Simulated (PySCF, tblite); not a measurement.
# CH3F3Si: deprotonation, NMR shifts

What do calculations give for the deprotonation, NMR shifts of CH3F3Si (`C[Si](F)(F)F`)?

Computed with tblite 0.8.0 and PySCF 2.14.0 and routines of our own; the level stands in each step. Atoms count from 0.

### Step 1. The system as given

8 atoms, charge 0, multiplicity 1; geometry from: start built from the parent or by distance geometry.

### Step 2. Geometry optimisation with GFN2-xTB

What the job is given:

```
{"job": {"kind": "relax", "xc": "GFN2-xTB", "basis": "xTB"}, "charge": 0, "multiplicity": 1}
C      1.010500    -0.093500    -0.003000
Si    -0.876300     0.126800    -0.048300
F     -1.513300    -0.891300    -1.196900
F     -1.128900     1.767400    -0.332600
F     -1.530700    -0.381900     1.465000
H      1.135800    -1.129300     0.377900
H      1.465200     0.658600     0.683400
H      1.455800    -0.037900    -0.994600
```

Launch:

```sh
$ OMP_NUM_THREADS=1 python redox_run.py task.json out
```

One launch serves the whole session: the jobs run in the order shown.

Log:

```text
step      E/eV     max force
  0    -537.48239    2.936
  1    -537.76153    2.267
  2    -537.90633    3.389
  3    -538.05232    0.761
  4    -538.07632    0.463
  5    -538.10805    0.519
  6    -538.12973    0.583
  7    -538.15607    0.370
  8    -538.16395    0.284
  9    -538.17013    0.198
 10    -538.17342    0.179
 11    -538.17583    0.104
 12    -538.17661    0.056
 13    -538.17678    0.029
 14    -538.17686    0.025
 15    -538.17698    0.027
 16    -538.17706    0.025
 17    -538.17709    0.010
 18    -538.17710    0.011
 19    -538.17712    0.013
 20    -538.17713    0.013
 21    -538.17714    0.011
 22    -538.17715    0.007
```

The steps of the relaxation:

| step | energy from step 0 (eV) | largest force (eV/Å) |
| --- | --- | --- |
| 0 | 0.0000 | 2.9365 |
| 1 | -0.2791 | 2.2667 |
| 2 | -0.4239 | 3.3889 |
| 3 | -0.5699 | 0.7608 |
| 4 | -0.5939 | 0.4630 |
| 5 | -0.6257 | 0.5189 |
| 6 | -0.6473 | 0.5830 |
| 7 | -0.6737 | 0.3702 |
| 8 | -0.6816 | 0.2835 |
| 9 | -0.6877 | 0.1982 |
| 10 | -0.6910 | 0.1794 |
| 11 | -0.6934 | 0.1037 |
| 12 | -0.6942 | 0.0556 |
| 13 | -0.6944 | 0.0292 |
| 14 | -0.6945 | 0.0255 |
| 15 | -0.6946 | 0.0272 |
| 16 | -0.6947 | 0.0245 |
| 17 | -0.6947 | 0.0100 |
| 18 | -0.6947 | 0.0110 |
| 19 | -0.6947 | 0.0129 |
| 20 | -0.6947 | 0.0133 |
| 21 | -0.6947 | 0.0112 |
| 22 | -0.6948 | 0.0068 |

Distances of close pairs at the start and the end, largest changes first:

| bond | before (Å) | after (Å) | change (Å) |
| --- | --- | --- | --- |
| Si1–F4 | 1.725 | 1.587 | -0.138 |
| Si1–F3 | 1.684 | 1.587 | -0.097 |
| Si1–F2 | 1.662 | 1.587 | -0.075 |
| C0–Si1 | 1.900 | 1.870 | -0.030 |
| C0–H6 | 1.115 | 1.087 | -0.028 |
| C0–H5 | 1.111 | 1.087 | -0.024 |
| C0–H7 | 1.088 | 1.087 | -0.001 |

The end geometry stands in the next job.

### Step 3. Harmonic vibrations with GFN2-xTB

What the job is given:

```
{"job": {"kind": "ir", "xc": "GFN2-xTB", "basis": "xTB"}, "charge": 0, "multiplicity": 1}
C      1.025072    -0.134719     0.019665
Si    -0.828263     0.112879    -0.027687
F     -1.576062    -0.741866    -1.136532
F     -1.280572     1.606436    -0.317768
F     -1.571552    -0.264637     1.322998
H      1.282881    -1.122430     0.393337
H      1.503552     0.595894     0.666837
H      1.463059    -0.032732    -0.969982
```

Log:

```text
mode    cm-1     km/mol
  1      62.2      0.00
  2     161.2      0.00
  3     161.6      0.00
  4     240.4     31.33
  5     240.7     31.32
  6     281.9     99.89
  7     704.8      0.78
  8     824.5      4.90
  9     824.9      4.83
 10     911.7    233.69
 11     935.3    355.14
 12     935.5    355.32
 13    1387.8     49.91
 14    1455.8      3.05
 15    1456.1      3.01
 16    3039.3      9.74
 17    3039.5      9.76
 18    3046.0      0.20
ZPE 117.886  H(298)-E 138.094  G(298)-E 40.148 kJ/mol  S 328.51 J/(mol K)
```

Which atoms move in the most intense modes:

| cm⁻¹ | km/mol | atoms |
| --- | --- | --- |
| 240 | 31.3 | F4 32 %, Si1 22 %, F3 21 %, F2 16 % |
| 241 | 31.3 | F2 30 %, F3 25 %, Si1 22 %, F4 14 % |
| 282 | 99.9 | Si1 23 %, F3 20 %, F2 20 %, F4 20 % |
| 912 | 233.7 | Si1 47 %, C0 16 %, F4 10 % |
| 935 | 355.1 | Si1 46 %, F2 22 %, F3 21 % |
| 936 | 355.3 | Si1 46 %, F4 28 % |
| 1388 | 49.9 | H5 26 %, H6 26 %, H7 26 %, C0 20 % |
| 3040 | 9.8 | H7 61 %, H6 20 % |

### Step 4. Geometry optimisation at PBE0-D3(BJ)/ma-def2-SVP

Settings changed since step 3:

```diff
@@ -1,2 +1,2 @@
-{"job": {"kind": "ir", "xc": "GFN2-xTB", "basis": "xTB"}, "charge": 0, "multiplicity": 1}
+{"job": {"xc": "PBE0", "basis": "ma-def2-SVP", "d3": "d3bj", "grid": 1, "kind": "geom"}, "charge": 0, "multiplicity": 1}
 C      1.025072    -0.134719     0.019665
```

Log:

```text
step   0  E = -628.34782709  max force = 0.021112
step   1  E = -628.35089836  max force = 0.011016
step   2  E = -628.35145732  max force = 0.003685
step   3  E = -628.35151539  max force = 0.003767
step   4  E = -628.35165547  max force = 0.000874
step   5  E = -628.35167704  max force = 0.000196
step   6  E = -628.35169707  max force = 0.000673
step   7  E = -628.35169725  max force = 0.000399
optimisation converged
```

It took 21 s on 1 thread of Arm Neoverse V2, shared host.

Along the way:

| step | energy from step 0 (eV) | largest force component (eV/Å) |
| --- | --- | --- |
| 0 | 0.0000 | 1.0856 |
| 1 | -0.0836 | 0.5665 |
| 2 | -0.0988 | 0.1895 |
| 3 | -0.1004 | 0.1937 |
| 4 | -0.1042 | 0.0449 |
| 5 | -0.1048 | 0.0101 |
| 6 | -0.1053 | 0.0346 |
| 7 | -0.1053 | 0.0205 |

Close pairs (by a distance rule), those that changed most:

| bond | before (Å) | after (Å) | change (Å) |
| --- | --- | --- | --- |
| C0–Si1 | 1.870 | 1.830 | -0.040 |
| Si1–F2 | 1.587 | 1.612 | +0.024 |
| Si1–F3 | 1.587 | 1.611 | +0.024 |
| Si1–F4 | 1.587 | 1.611 | +0.024 |
| C0–H6 | 1.087 | 1.100 | +0.013 |
| C0–H5 | 1.087 | 1.100 | +0.013 |
| C0–H7 | 1.087 | 1.100 | +0.013 |

The next job starts from the end point, and lists it.

| at the end point | value |
| --- | --- |
| point group (found at 0.08 Å tolerance) | C3v |
| rotational constants (GHz, main isotopes) | 3.884, 3.593, 3.586 |
| dipole moment (D) | 2.93 |

### Step 5. Harmonic vibrations (CH₃F₃Si): PBE0-D3(BJ)/ma-def2-SVP

What the job is given:

```
{"job": {"xc": "PBE0", "basis": "ma-def2-SVP", "d3": "d3bj", "grid": 2, "kind": "hessian"}, "charge": 0, "multiplicity": 1}
C      0.999284    -0.057696    -0.072395
Si    -0.823532     0.053444     0.050218
F     -1.555794    -0.902635    -1.020834
F     -1.365187     1.547608    -0.215987
F     -1.367975    -0.377752     1.504157
H      1.331802    -1.087967     0.121757
H      1.471569     0.609528     0.663428
H      1.331727     0.235928    -1.078779
```

Log:

```text
coarse grid: 7832 points
cycle   1  E = -628.1707945565  dE =  3.121e-01  |g| = 7.668e-01  |ddm| = 2.804e+00
cycle   2  E = -628.0817317187  dE =  8.906e-02  |g| = 1.091e+00  |ddm| = 1.361e+00
cycle   3  E = -628.2740849092  dE = -1.924e-01  |g| = 6.916e-02  |ddm| = 7.385e-01
cycle   4  E = -628.2750552513  dE = -9.703e-04  |g| = 2.052e-02  |ddm| = 7.605e-02
cycle   5  E = -628.2751642707  dE = -1.090e-04  |g| = 2.879e-03  |ddm| = 2.221e-02
cycle   6  E = -628.2751659803  dE = -1.710e-06  |g| = 3.423e-04  |ddm| = 3.468e-03
final grid: 74064 points
cycle   7  E = -628.3515324444  dE = -1.171e-05  |g| = 4.232e-03  |ddm| = 1.774e-02
cycle   8  E = -628.3515309886  dE =  1.456e-06  |g| = 4.870e-03  |ddm| = 8.131e-03
cycle   9  E = -628.3515370997  dE = -6.111e-06  |g| = 3.810e-04  |ddm| = 4.392e-03
cycle  10  E = -628.3515371221  dE = -2.234e-08  |g| = 5.976e-05  |ddm| = 2.537e-04
cycle  11  E = -628.3515371226  dE = -5.863e-10  |g| = 1.063e-05  |ddm| = 6.307e-05
cycle  12  E = -628.3515371227  dE = -2.410e-11  |g| = 2.160e-06  |ddm| = 1.875e-05
converged SCF energy = -628.3515371227

mode    cm-1
  1     140.5
  2     207.7
  3     209.3
  4     308.8
  5     309.5
  6     367.1
  7     687.1
  8     786.6
  9     787.4
 10     893.1
 11     959.4
 12     959.7
 13    1286.5
 14    1423.6
 15    1423.9
 16    3073.4
 17    3186.6
 18    3187.1
ZPE 120.809  H(298)-E 139.559  G(298)-E 45.119 kJ/mol  S 316.75 J/(mol K)
```

It took 88 s on 1 thread of Arm Neoverse V2, shared host; peak memory 1.6 GiB.

Zero-point energy 120.81 kJ/mol (xTB gave 117.89).

### Step 6. Single point (CH3F3Si): wB97X-D3(BJ)/ma-def2-TZVP

Geometry: PBE0-D3(BJ)/ma-def2-SVP.

Settings changed since step 5:

```diff
@@ -1,2 +1,2 @@
-{"job": {"xc": "PBE0", "basis": "ma-def2-SVP", "d3": "d3bj", "grid": 2, "kind": "hessian"}, "charge": 0, "multiplicity": 1}
+{"job": {"kind": "sp", "xc": "wB97X", "basis": "ma-def2-TZVP", "d3": "d3bj", "grid": 2}, "charge": 0, "multiplicity": 1}
 C      0.999284    -0.057696    -0.072395
```

Log:

```text
coarse grid: 7832 points
cycle   1  E = -629.2528198986  dE =  3.319e-01  |g| = 8.757e-01  |ddm| = 2.109e+00
cycle   2  E = -629.2503231936  dE =  2.497e-03  |g| = 9.925e-01  |ddm| = 9.260e-01
cycle   3  E = -629.3792498792  dE = -1.289e-01  |g| = 3.965e-02  |ddm| = 3.991e-01
cycle   4  E = -629.3796288733  dE = -3.790e-04  |g| = 1.575e-02  |ddm| = 4.741e-02
cycle   5  E = -629.3796888585  dE = -5.999e-05  |g| = 4.034e-03  |ddm| = 1.548e-02
cycle   6  E = -629.3796928906  dE = -4.032e-06  |g| = 9.507e-04  |ddm| = 3.652e-03
final grid: 74064 points
cycle   7  E = -629.3853639970  dE = -5.482e-05  |g| = 1.116e-02  |ddm| = 2.325e-02
cycle   8  E = -629.3853626009  dE =  1.396e-06  |g| = 1.166e-02  |ddm| = 8.195e-03
cycle   9  E = -629.3853794343  dE = -1.683e-05  |g| = 4.439e-04  |ddm| = 4.280e-03
cycle  10  E = -629.3853794694  dE = -3.512e-08  |g| = 1.550e-04  |ddm| = 3.156e-04
cycle  11  E = -629.3853794760  dE = -6.565e-09  |g| = 3.266e-05  |ddm| = 1.402e-04
converged SCF energy = -629.3853794760
```

It took 5.8 s on 1 thread of Arm Neoverse V2, shared host; peak memory 0.66 GiB.

### Step 7. Optimising the geometry with GFN2-xTB

This step treats CH₂F₃Si−, `[CH2-][Si](F)(F)F`.

What the job is given:

```
{"job": {"kind": "relax", "xc": "GFN2-xTB", "basis": "xTB"}, "charge": -1, "multiplicity": 1}
C      1.015500    -0.063800    -0.077700
Si    -0.834300     0.062100     0.027200
F     -1.538300    -0.910200    -1.017600
F     -1.367700     1.562200    -0.236600
F     -1.371200    -0.381600     1.515500
H      1.460600     0.607800     0.654600
H      1.332100     0.241800    -1.089800
```

Log:

```text
step      E/eV     max force
  0    -527.99065    4.624
  1    -528.23782    1.116
  2    -528.29262    0.991
  3    -528.40410    0.873
  4    -528.46025    1.037
  5    -528.52634    0.727
  6    -528.54649    0.392
  7    -528.56129    0.389
  8    -528.57279    0.452
  9    -528.59127    0.417
 10    -528.59931    0.222
 11    -528.60356    0.212
 12    -528.60736    0.208
 13    -528.61146    0.274
 14    -528.61465    0.220
 15    -528.61665    0.100
 16    -528.61762    0.092
 17    -528.61825    0.075
 18    -528.61889    0.083
 19    -528.61938    0.059
 20    -528.61971    0.045
 21    -528.61988    0.031
 22    -528.61994    0.018
 23    -528.61996    0.015
 24    -528.61997    0.010
 25    -528.61998    0.015
 26    -528.61999    0.011
 27    -528.61999    0.004
```

Relaxation path:

| step | energy from step 0 (eV) | largest force (eV/Å) |
| --- | --- | --- |
| 0 | 0.0000 | 4.6242 |
| 1 | -0.2472 | 1.1162 |
| 2 | -0.3020 | 0.9906 |
| 3 | -0.4135 | 0.8729 |
| 4 | -0.4696 | 1.0372 |
| 5 | -0.5357 | 0.7270 |
| 6 | -0.5558 | 0.3920 |
| 7 | -0.5706 | 0.3887 |
| 8 | -0.5821 | 0.4525 |
| 9 | -0.6006 | 0.4171 |
| 10 | -0.6087 | 0.2224 |
| 11 | -0.6129 | 0.2119 |
| 12 | -0.6167 | 0.2076 |
| 13 | -0.6208 | 0.2743 |
| 14 | -0.6240 | 0.2204 |
| 15 | -0.6260 | 0.1005 |
| 16 | -0.6270 | 0.0916 |
| 17 | -0.6276 | 0.0751 |
| 18 | -0.6282 | 0.0834 |
| 19 | -0.6287 | 0.0593 |
| 20 | -0.6291 | 0.0453 |
| 21 | -0.6292 | 0.0313 |
| 22 | -0.6293 | 0.0185 |
| 23 | -0.6293 | 0.0149 |
| 24 | -0.6293 | 0.0101 |
| 25 | -0.6293 | 0.0151 |
| 26 | -0.6293 | 0.0112 |
| 27 | -0.6293 | 0.0042 |

Close pairs (by a distance rule), those that changed most:

| bond | before (Å) | after (Å) | change (Å) |
| --- | --- | --- | --- |
| C0–Si1 | 1.857 | 1.779 | -0.078 |
| Si1–F3 | 1.614 | 1.672 | +0.058 |
| Si1–F2 | 1.591 | 1.636 | +0.045 |
| C0–H6 | 1.104 | 1.091 | -0.013 |
| Si1–F4 | 1.643 | 1.636 | -0.007 |
| C0–H5 | 1.089 | 1.091 | +0.002 |

The end geometry stands in the next job.

### Step 8. Vibrational analysis with GFN2-xTB

What the job is given:

```
{"job": {"kind": "ir", "xc": "GFN2-xTB", "basis": "xTB"}, "charge": -1, "multiplicity": 1}
C      1.036512    -0.027974    -0.086833
Si    -0.729435     0.163544     0.009726
F     -1.562316    -0.812408    -1.005473
F     -1.776953     1.452524    -0.183305
F     -1.373471    -0.292133     1.443032
H      1.618980     0.502742     0.667593
H      1.483442     0.131939    -1.069088
```

Log:

```text
mode    cm-1     km/mol
  1     175.7      2.89
  2     188.8      0.06
  3     230.9     39.25
  4     272.4     63.57
  5     279.9      9.76
  6     317.9     52.32
  7     606.8    146.54
  8     648.0    118.36
  9     689.8    182.01
 10     726.1    205.39
 11     893.9    113.56
 12    1060.3    326.94
 13    1495.2      4.06
 14    2922.7    219.49
 15    2929.0    140.72
ZPE 80.373  H(298)-E 99.722  G(298)-E 1.871 kJ/mol  S 328.19 J/(mol K)
```

Which atoms move in the most intense modes:

| cm⁻¹ | km/mol | atoms |
| --- | --- | --- |
| 607 | 146.5 | F3 57 %, Si1 24 %, C0 13 % |
| 648 | 118.4 | H6 38 %, H5 38 %, C0 16 % |
| 690 | 182.0 | F2 31 %, F4 31 %, Si1 29 % |
| 726 | 205.4 | Si1 39 %, F4 27 %, F2 27 % |
| 894 | 113.6 | H6 38 %, H5 38 %, C0 14 % |
| 1060 | 326.9 | Si1 42 %, C0 40 % |
| 2923 | 219.5 | H6 46 %, H5 45 % |
| 2929 | 140.7 | H5 48 %, H6 47 % |

### Step 9. Optimising the geometry at PBE0-D3(BJ)/ma-def2-SVP

This step treats CH₂F₃Si−, `[CH2-][Si](F)(F)F`.

Settings changed since step 8:

```diff
@@ -1,2 +1,2 @@
-{"job": {"kind": "ir", "xc": "GFN2-xTB", "basis": "xTB"}, "charge": -1, "multiplicity": 1}
+{"job": {"xc": "PBE0", "basis": "ma-def2-SVP", "d3": "d3bj", "grid": 1, "kind": "geom"}, "charge": -1, "multiplicity": 1}
 C      1.036512    -0.027974    -0.086833
```

Log:

```text
step   0  E = -627.74715072  max force = 0.020352
step   1  E = -627.75147695  max force = 0.011239
step   2  E = -627.75229798  max force = 0.002587
step   3  E = -627.75242388  max force = 0.002540
step   4  E = -627.75253071  max force = 0.002015
step   5  E = -627.75259104  max force = 0.001555
step   6  E = -627.75262038  max force = 0.000799
step   7  E = -627.75262691  max force = 0.000295
optimisation converged
```

Wall time 18 s (1 thread of Arm Neoverse V2, shared host).

Along the way:

| step | energy from step 0 (eV) | largest force component (eV/Å) |
| --- | --- | --- |
| 0 | 0.0000 | 1.0465 |
| 1 | -0.1177 | 0.5779 |
| 2 | -0.1401 | 0.1330 |
| 3 | -0.1435 | 0.1306 |
| 4 | -0.1464 | 0.1036 |
| 5 | -0.1480 | 0.0800 |
| 6 | -0.1488 | 0.0411 |
| 7 | -0.1490 | 0.0152 |

Distances of close pairs at the start and the end, largest changes first:

| bond | before (Å) | after (Å) | change (Å) |
| --- | --- | --- | --- |
| C0–Si1 | 1.779 | 1.731 | -0.048 |
| Si1–F4 | 1.636 | 1.657 | +0.021 |
| Si1–F2 | 1.636 | 1.656 | +0.020 |
| C0–H5 | 1.091 | 1.095 | +0.004 |
| C0–H6 | 1.091 | 1.095 | +0.004 |
| Si1–F3 | 1.672 | 1.671 | -0.001 |

The final coordinates are the input of the step that follows.

| at the end point | value |
| --- | --- |
| point group (found at 0.08 Å tolerance) | Cs |
| rotational constants (GHz, main isotopes) | 4.145, 3.741, 3.451 |

### Step 10. Harmonic vibrations (CH₂F₃Si−): PBE0-D3(BJ)/ma-def2-SVP

What the job is given:

```
{"job": {"xc": "PBE0", "basis": "ma-def2-SVP", "d3": "d3bj", "grid": 2, "kind": "hessian"}, "charge": -1, "multiplicity": 1}
C      0.981401     0.187276    -0.084202
Si    -0.745088     0.095062     0.005103
F     -1.456759    -0.920290    -1.092955
F     -1.779143     1.388329    -0.220496
F     -1.355703    -0.393567     1.465593
H      1.563600     0.574922     0.758610
H      1.487885     0.187297    -1.055309
```

Log:

```text
coarse grid: 7208 points
cycle   1  E = -627.5227728882  dE =  2.306e-01  |g| = 8.685e-01  |ddm| = 2.806e+00
cycle   2  E = -627.4019446503  dE =  1.208e-01  |g| = 1.185e+00  |ddm| = 1.576e+00
cycle   3  E = -627.6765979793  dE = -2.747e-01  |g| = 1.896e-02  |ddm| = 8.982e-01
cycle   4  E = -627.6766706229  dE = -7.264e-05  |g| = 7.896e-03  |ddm| = 4.306e-02
cycle   5  E = -627.6766780897  dE = -7.467e-06  |g| = 5.245e-03  |ddm| = 1.211e-02
cycle   6  E = -627.6766851706  dE = -7.081e-06  |g| = 5.366e-04  |ddm| = 5.204e-03
final grid: 68696 points
cycle   7  E = -627.7525585493  dE = -8.287e-06  |g| = 4.146e-03  |ddm| = 1.844e-02
cycle   8  E = -627.7525522182  dE =  6.331e-06  |g| = 6.324e-03  |ddm| = 9.950e-03
cycle   9  E = -627.7525633252  dE = -1.111e-05  |g| = 3.191e-04  |ddm| = 6.134e-03
cycle  10  E = -627.7525633400  dE = -1.473e-08  |g| = 1.107e-04  |ddm| = 2.488e-04
cycle  11  E = -627.7525633422  dE = -2.190e-09  |g| = 1.480e-05  |ddm| = 1.149e-04
cycle  12  E = -627.7525633422  dE = -5.321e-11  |g| = 7.086e-06  |ddm| = 3.003e-05
converged SCF energy = -627.7525633422

mode    cm-1
  1     133.8
  2     221.0
  3     299.9
  4     309.9
  5     347.8
  6     358.3
  7     391.4
  8     698.4
  9     700.9
 10     772.1
 11     848.0
 12     982.7
 13    1329.6
 14    3149.2
 15    3245.2
ZPE 82.472  H(298)-E 101.550  G(298)-E 4.348 kJ/mol  S 326.02 J/(mol K)
```

Run time: 73 s. Hardware: 1 thread of Arm Neoverse V2, shared host; peak memory 1.5 GiB.

Zero-point energy 82.47 kJ/mol (xTB gave 80.37).

### Step 11. Single point (CH2F3Si−): wB97X-D3(BJ)/ma-def2-TZVP

Geometry: PBE0-D3(BJ)/ma-def2-SVP.

Settings changed since step 10:

```diff
@@ -1,2 +1,2 @@
-{"job": {"xc": "PBE0", "basis": "ma-def2-SVP", "d3": "d3bj", "grid": 2, "kind": "hessian"}, "charge": -1, "multiplicity": 1}
+{"job": {"kind": "sp", "xc": "wB97X", "basis": "ma-def2-TZVP", "d3": "d3bj", "grid": 2}, "charge": -1, "multiplicity": 1}
 C      0.981401     0.187276    -0.084202
```

Log:

```text
coarse grid: 7208 points
cycle   1  E = -628.6168292881  dE =  1.825e-01  |g| = 9.333e-01  |ddm| = 2.079e+00
cycle   2  E = -628.6322851748  dE = -1.546e-02  |g| = 1.008e+00  |ddm| = 8.965e-01
cycle   3  E = -628.7681194930  dE = -1.358e-01  |g| = 5.982e-02  |ddm| = 3.909e-01
cycle   4  E = -628.7689378089  dE = -8.183e-04  |g| = 3.166e-02  |ddm| = 6.499e-02
cycle   5  E = -628.7692302510  dE = -2.924e-04  |g| = 6.168e-03  |ddm| = 3.230e-02
cycle   6  E = -628.7692515109  dE = -2.126e-05  |g| = 1.597e-03  |ddm| = 1.251e-02
cycle   7  E = -628.7692543116  dE = -2.801e-06  |g| = 7.870e-04  |ddm| = 5.970e-03
final grid: 68696 points
cycle   8  E = -628.7745618477  dE = -5.342e-05  |g| = 1.039e-02  |ddm| = 2.082e-02
cycle   9  E = -628.7745603354  dE =  1.512e-06  |g| = 1.095e-02  |ddm| = 7.509e-03
cycle  10  E = -628.7745751999  dE = -1.486e-05  |g| = 3.790e-04  |ddm| = 3.822e-03
cycle  11  E = -628.7745752307  dE = -3.078e-08  |g| = 1.935e-04  |ddm| = 5.520e-04
cycle  12  E = -628.7745752421  dE = -1.144e-08  |g| = 4.774e-05  |ddm| = 2.487e-04
cycle  13  E = -628.7745752435  dE = -1.325e-09  |g| = 1.620e-05  |ddm| = 1.574e-04
converged SCF energy = -628.7745752435
```

It took 6.7 s on 1 thread of Arm Neoverse V2, shared host; peak memory 0.65 GiB.

### Step 12. Deprotonation: wB97X-D3(BJ)/ma-def2-TZVP

This step combines the energies above: geometries from PBE0-D3(BJ)/ma-def2-SVP, zero-point and thermal terms from PBE0-D3(BJ)/ma-def2-SVP.

What the job is given:

```
{"job": {"kind": "ac", "geom": {"xc": "PBE0", "basis": "ma-def2-SVP", "d3": "d3bj", "grid": 1}, "hess": 1, "level": {"xc": "wB97X", "basis": "ma-def2-TZVP", "d3": "d3bj"}}, "charge": 0, "multiplicity": 1}
C      0.999284    -0.057696    -0.072395
Si    -0.823532     0.053444     0.050218
F     -1.555794    -0.902635    -1.020834
F     -1.365187     1.547608    -0.215987
F     -1.367975    -0.377752     1.504157
H      1.331802    -1.087967     0.121757
H      1.471569     0.609528     0.663428
H      1.331727     0.235928    -1.078779
```

Output (the driver's rows laid out field by field):

```text
deprotonation site by site, wB97X-D3(BJ)/ma-def2-TZVP // PBE0-D3(BJ)/ma-def2-SVP

row 1
  formula                 CH2F3Si
  charge                  -1
  multiplicity            1
  smiles                  [CH2-][Si](F)(F)F
  kept                    yes
  pieces                  1
  point_group             Cs
  atom                    0
  element                 C
  electronic              1603.67
  enthalpy                1571.86
  free_energy             1536.61
  share_gas               1.0
```

Energy needed to remove a proton (kJ/mol, gas phase, 298 K for the thermal columns):

| site | product | electronic | enthalpy | free energy |
| --- | --- | --- | --- | --- |
| C0 | [CH2-][Si](F)(F)F | 1603.7 | 1571.9 | 1536.6 |

(Continued in part 2 of 2.)
